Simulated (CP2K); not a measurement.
# SiN2H4F (SMILES N[Si](N)F): GFN1-xTB

Aim: the vertical electron affinity of SiN2H4F at GFN1-xTB, from 2 runs. 

The results are computed with CP2K 2026.2.

## (1) The structure to begin with

SiN2H4F: 8 atoms, total charge 0, spin state doublet. As SMILES, `N[Si](N)F`. The shape is that of a PBE0-D4/def2-TZVP optimisation. This is one conformer, not always the lowest.

Bond lengths: N1–Si2 1.712 Å, Si2–N3 1.701 Å, Si2–F4 1.611 Å, N1–H5 1.008 Å, N1–H6 1.008 Å, N3–H7 1.005 Å, N3–H8 1.009 Å. Angles: N1–Si2–N3 106.6°, N1–Si2–F4 103.4°, N3–Si2–F4 115.9°, Si2–N1–H5 119.3°, Si2–N1–H6 119.1°, Si2–N3–H7 121.7°, Si2–N3–H8 121.3°, H5–N1–H6 111.5°, H7–N3–H8 112.7°.

## (2) A single-point energy at GFN1-xTB

molecule.inp

```
&GLOBAL
  PROJECT_NAME molecule
  RUN_TYPE ENERGY
  PRINT_LEVEL MEDIUM
&END GLOBAL

&FORCE_EVAL
  METHOD QS
  &DFT
    MULTIPLICITY 2
    UNRESTRICTED_KOHN_SHAM T
    &QS
      METHOD XTB
      EPS_DEFAULT 1.0E-10
      &XTB
        GFN_TYPE 1
        CHECK_ATOMIC_CHARGES F
      &END XTB
    &END QS
    &POISSON
      PERIODIC NONE
      POISSON_SOLVER ANALYTIC
    &END POISSON
    &SCF
      SCF_GUESS ATOMIC
      EPS_SCF 1.0E-06
      MAX_SCF 80
      ADDED_MOS 4
      &DIAGONALIZATION
        ALGORITHM STANDARD
      &END DIAGONALIZATION
      &MIXING
        METHOD BROYDEN_MIXING
        ALPHA 0.4
        NBUFFER 8
      &END MIXING
    &END SCF
    &PRINT
      &MOMENTS
        PERIODIC F
        REFERENCE COM
        MAX_MOMENT 1
      &END MOMENTS
      &MO ON
        ENERGIES T
        OCCUPATION_NUMBERS T
        NDIGITS 6
        &EACH
          QS_SCF 0
        &END EACH
        ADD_LAST NUMERIC
      &END MO
      &HIRSHFELD OFF
      &END HIRSHFELD
    &END PRINT
  &END DFT
  &SUBSYS
    &CELL
      ABC 11 11 11.3
      PERIODIC NONE
    &END CELL
    &COORD
      N      4.526650     6.286550     5.455500
      Si     5.858750     5.234350     5.234100
      N      6.121850     4.461750     6.726100
      F      5.386850     4.283850     4.021400
      H      4.009850     6.603950     4.650400
      H      4.577750     6.999750     6.165600
      H      6.990150     4.000250     6.935900
      H      5.352650     4.112750     7.278600
    &END COORD
  &END SUBSYS
&END FORCE_EVAL
```

Command:

```console
OMP_NUM_THREADS=1 cp2k.psmp -i molecule.inp > molecule.out 2>&1
```

Output, shortened:

```text
CP2K| version string:                                       CP2K version 2026.2
[...]
 GLOBAL| Method name                                                        CP2K
[...]
 GLOBAL| Run type                                                         ENERGY
[...]
                             - Atoms:                                          8
[...]
                             - Spherical basis functions:                     29
[...]
 Number of electrons:                                                         13
[...]
     1 NoMix/Diag. 0.40E+00    0.0     0.46962011       -15.5265661163 -1.55E+01
[...]
    39 Broy./Diag. 0.40E+00    0.0     0.00000090       -15.6297768619 -2.18E-06
  *** SCF run converged in    39 steps ***
[...]
 TB_DIPOLE| Moment [Debye]          0.47041618       1.36623541       1.51740790
 TB_DIPOLE| Derivative [a.u.]       0.00000000       0.00000000       0.00000000
[...]
 ENERGY| Total FORCE_EVAL ( QS ) energy [hartree]            -15.629776861891077
[...]
```

Run time: 0.6 s. Hardware: 1 thread of Arm Neoverse N1, shared host; peak memory 0.15 GiB.

## (3) The singlet anion

gas.inp

```
&GLOBAL
  PROJECT_NAME gas
  RUN_TYPE ENERGY
  PRINT_LEVEL MEDIUM
&END GLOBAL

&FORCE_EVAL
  METHOD QS
  &DFT
    CHARGE -1
    MULTIPLICITY 1
    ! Quickstep
    &QS
      METHOD XTB
      EPS_DEFAULT 1.0E-10
      &XTB
        GFN_TYPE 1
        CHECK_ATOMIC_CHARGES F
      &END XTB
    &END QS
    &POISSON
      PERIODIC NONE
      POISSON_SOLVER ANALYTIC
    &END POISSON
    ! self-consistent field
    &SCF
      SCF_GUESS ATOMIC
      EPS_SCF 1.0E-06
      MAX_SCF 80
      ADDED_MOS 4
      &DIAGONALIZATION
        ALGORITHM STANDARD
      &END DIAGONALIZATION
      &MIXING
        METHOD BROYDEN_MIXING
        ALPHA 0.4
        NBUFFER 8
      &END MIXING
    &END SCF
    ! extra output
    &PRINT
      &MOMENTS
        PERIODIC F
        REFERENCE COM
        MAX_MOMENT 1
      &END MOMENTS
      &MO ON
        ENERGIES T
        OCCUPATION_NUMBERS T
        NDIGITS 6
        &EACH
          QS_SCF 0
        &END EACH
        ADD_LAST NUMERIC
      &END MO
      &HIRSHFELD OFF
      &END HIRSHFELD
    &END PRINT
  &END DFT
  &SUBSYS
    &CELL
      ABC [angstrom] 11 11 11.3
      PERIODIC NONE
    &END CELL
    &COORD
      N      4.526650     6.286550     5.455500
      Si     5.858750     5.234350     5.234100
      N      6.121850     4.461750     6.726100
      F      5.386850     4.283850     4.021400
      H      4.009850     6.603950     4.650400
      H      4.577750     6.999750     6.165600
      H      6.990150     4.000250     6.935900
      H      5.352650     4.112750     7.278600
    &END COORD
  &END SUBSYS
&END FORCE_EVAL
```

Command:

```console
OMP_NUM_THREADS=1 cp2k.psmp -i gas.inp > gas.out 2>&1
```

Output, shortened:

```text
CP2K| version string:                                       CP2K version 2026.2
[...]
 GLOBAL| Method name                                                        CP2K
[...]
 GLOBAL| Run type                                                         ENERGY
[...]
                             - Atoms:                                          8
[...]
                             - Spherical basis functions:                     29
[...]
 Number of electrons:                                                         26
[...]
     1 NoMix/Diag. 0.40E+00    0.0     0.30458022       -15.7170964722 -1.57E+01
[...]
    33 Broy./Diag. 0.40E+00    0.0     0.00000006       -15.8180537024 -1.19E-07
  *** SCF run converged in    33 steps ***
[...]
 TB_DIPOLE| Moment [Debye]         -0.03096818       0.48515694       0.67879977
 TB_DIPOLE| Derivative [a.u.]       0.00000000       0.00000000       0.00000000
[...]
 ENERGY| Total FORCE_EVAL ( QS ) energy [hartree]            -15.818053702435117
[...]
```

Run time: 0.54 s. Hardware: 1 thread of Arm Neoverse N1, shared host; peak memory 0.15 GiB.

## (4) Outcome

At GFN1-xTB:

```
                                                  quantity         value
                             doublet SiN2H4F: total energy  -15.62978 Eh
doublet SiN2H4F: dipole moment (from atomic charges alone)        2.10 D
       doublet SiN2H4F: HOMO energy (highest over α and β)      -8.35 eV
        doublet SiN2H4F: LUMO energy (lowest over α and β)      -8.35 eV
                        doublet SiN2H4F: dispersion energy  -5.58 kJ/mol
                               singlet anion: total energy  -15.81805 Eh
                                singlet anion: HOMO energy      -2.24 eV
                                singlet anion: LUMO energy       2.20 eV
                              singlet anion: HOMO–LUMO gap       4.43 eV
                          singlet anion: dispersion energy  -5.58 kJ/mol
         vertical electron affinity (to the singlet anion)      5.123 eV
```

In words: At fixed nuclei the extra electron is bound by 5.12 eV (118 kcal/mol). A minimal valence basis can't be trusted even for the sign of an electron affinity. xTB total energies overstate such differences by several eV unless an empirical shift is taken off; none is applied here. The dipole (doublet SiN2H4F) comes from point charges on the atoms alone, without atomic dipoles, so it is partial.
